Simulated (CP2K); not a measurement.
Crystal: NiMoIrPdW.

```xyz
5
Lattice="4.1170 0.0000 0.0000 -2.0585 3.5655 0.0000 0.0000 0.0000 5.4458" Properties=species:S:1:pos:R:3 pbc="T T T"
Ni    0.0000    0.0000    5.2157
Mo    2.0585    1.1885    5.2367
Pd    2.0585    1.1885    2.5211
Ir    0.0000    2.3770    3.9521
W     0.0000    2.3770    1.2875
```

The cell was built by a generator and needn't be a form met in nature.

Base run:

- Program: CP2K 2026.2
- Functional: PBEsol
- Potentials or basis: GTH_POTENTIALS Ni GTH-PBE-q18, Pd GTH-PBE-q18, Ir GTH-PBE-q17, W GTH-PBE-q14; POTENTIAL_UZH Mo GTH-PBE-q14; TZVP-MOLOPT-SR-GTH, TZVP-MOLOPT-PBE-GTH basis
- Density cutoff: 13606 eV
- k mesh: 8 × 8 × 5
- Occupations: fermi-dirac, width 0.05 eV
- Spin: collinear spin, ferromagnetic start
- Starting moments: [1.0, 1.0, 0.0, 0.6, 0.0] μB

Its results: pressure -7.3 GPa; largest force 0.072 eV/Å.

Q: The run is repeated on the same cell with these changes: functional from PBEsol to RPBE. What comes out?

A: Pressure 3.7 GPa; largest force 0.092 eV/Å.

RPBE binds less tightly than PBEsol, so the same cell stands under more pressure.

Caveats: the potentials were made for another functional, which shifts forces and pressure; the basis of atomic orbitals isn't converged, which shifts pressures, moduli and gaps.

Wall times with 5 atoms in the input: RPBE band structure, 20 min; PBEsol band structure, 21 min. They ran on 4 threads of Arm Neoverse N1. Launch command: `OMP_NUM_THREADS=4 cp2k.psmp -i nimoirpdw_bands.inp -o nimoirpdw_bands.out`. Each time covers all that its run computed. The hosts were shared with other jobs.
